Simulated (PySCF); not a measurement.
**GeHBr (SMILES [GeH][Br]) at FCI/STO-6G**

Aim: the energy change on altering one bond length of GeHBr at FCI/STO-6G, from 2 runs. Input form: a Python script.

Program for the calculation: PySCF 2.14.0.

6 further runs of the same task are left out: 6 set aside as unsound or not needed.

## Step 1: The molecule

The species is GeHBr (3 atoms), meant as a singlet with charge 0. SMILES: `[GeH][Br]`. The coordinates come from a PBE0-D4/def2-TZVP relaxation.

Bond lengths: Ge1–Br2 2.339 Å, Ge1–H3 1.598 Å. Angles: Br2–Ge1–H3 93.3°.

## Step 2: The energy at FCI/STO-6G

The input, input.xyz:

```xyz
3

Ge     0.359400    -0.859900     0.094000
Br     0.673600     1.417200     0.525900
H     -1.044000    -0.622200    -0.633200
```

The input, calc.py:

```python
from pyscf import gto, mcscf
from pyscf import fci

mol = gto.M(
    atom='input.xyz',
    basis='sto-6g',
    max_memory=1860,
    spin=0,
    verbose=3,
)

myscf = mol.RHF()
myscf.conv_tol = 1e-10
myscf.kernel()
if not myscf.converged:
    myscf = myscf.newton().run(myscf.mo_coeff, myscf.mo_occ)

cas = mcscf.CASCI(myscf, myscf.mo_coeff.shape[-1] - 18, (mol.nelec[0] - 18, mol.nelec[1] - 18))  # full CI above the frozen core
cas.fcisolver = fci.direct_spin0.FCI(mol)  # even spin states alone
cas.kernel()
print('<S^2> = %.4f' % cas.fcisolver.spin_square(cas.ci, cas.ncas, cas.nelecas)[0])
etot = cas.e_tot
print(f'total energy: {etot:.8f} hartree')
```

Command:

```sh
$ OMP_NUM_THREADS=1 python calc.py
```

The program printed:

```text
converged SCF energy = -4624.48119047707
CASCI E = -4624.53456982033  E(CI) = -303.649456889008  S^2 = 0.0000000
<S^2> = 0.0000
total energy: -4624.53456982 hartree
```

It took 21 s on 1 thread of Intel Xeon Platinum 8488C (Sapphire Rapids), shared host; peak memory 0.32 GiB.

## Step 3: The distorted shape, same level

The input, run.py:

```python
from pyscf import gto, scf, mcscf
from pyscf import fci

system = gto.M(
    atom='''
Ge     0.382303    -3.776436    -0.230435
Br     1.272920     2.678120     0.993807
H     -2.269739    -3.327248    -1.604644
''',
    max_memory=1860,
    verbose=3,
    unit='bohr',
    basis='sto-6g',
)

calc0 = scf.RHF(system)
calc0.conv_tol = 1e-10
calc0.kernel()
if not calc0.converged:
    calc0 = calc0.newton().run(calc0.mo_coeff, calc0.mo_occ)

cas = mcscf.CASCI(calc0, calc0.mo_coeff.shape[-1] - 18, (system.nelec[0] - 18, system.nelec[1] - 18))  # full CI above the frozen core
cas.fcisolver = fci.direct_spin0.FCI(system)  # even spin states alone
cas.kernel()
print('<S^2> = %.4f' % cas.fcisolver.spin_square(cas.ci, cas.ncas, cas.nelecas)[0])
energy = cas.e_tot
print('Final energy', energy)
```

Command:

```sh
$ OMP_NUM_THREADS=1 python run.py
```

The program printed:

```text
converged SCF energy = -4624.31263016709
CASCI E = -4624.40426172560  E(CI) = -284.743099989707  S^2 = 0.0000000
<S^2> = 0.0000
Final energy -4624.404261725602
```

It took 37 s on 1 thread of Intel Xeon Platinum 8488C (Sapphire Rapids), shared host; peak memory 0.33 GiB.

## Step 4: Summary of results

Level: FCI/STO-6G, 18 core orbitals frozen.

| quantity | value |
| --- | --- |
| first shape: total energy | -4624.53457 Eh |
| first shape: dipole moment (Hartree–Fock density) | 2.22 D |
| first shape: HOMO energy (Hartree–Fock orbitals) | -6.66 eV |
| first shape: LUMO energy (Hartree–Fock orbitals) | 3.82 eV |
| first shape: HOMO–LUMO gap (Hartree–Fock orbitals) | 10.48 eV |
| first shape: correlation energy (18 core orbitals frozen) | -53.4 mEh |
| distorted shape: total energy | -4624.40426 Eh |
| distorted shape: dipole moment (Hartree–Fock density) | 7.99 D |
| distorted shape: HOMO energy (Hartree–Fock orbitals) | -4.74 eV |
| distorted shape: LUMO energy (Hartree–Fock orbitals) | 2.19 eV |
| distorted shape: HOMO–LUMO gap (Hartree–Fock orbitals) | 6.92 eV |
| distorted shape: correlation energy (18 core orbitals frozen) | -91.6 mEh |
| energy change with the Ge1–Br2 bond stretched from 2.339 to 3.508 Å | 3.546 eV |

In words: With the Ge1–Br2 bond stretched from 2.339 to 3.508 Å the energy rises by 3.55 eV (82 kcal/mol). The first shape isn't relaxed at this level, so the change isn't measured from a minimum. The minimal basis adds a large error of its own. Mulliken charges (first shape) of the mean-field density run from -0.28 on Br2 to +0.46 on Ge1. Mulliken charges (distorted shape) of the mean-field density run from -0.50 on Br2 to +0.64 on Ge1; they depend strongly on the basis.
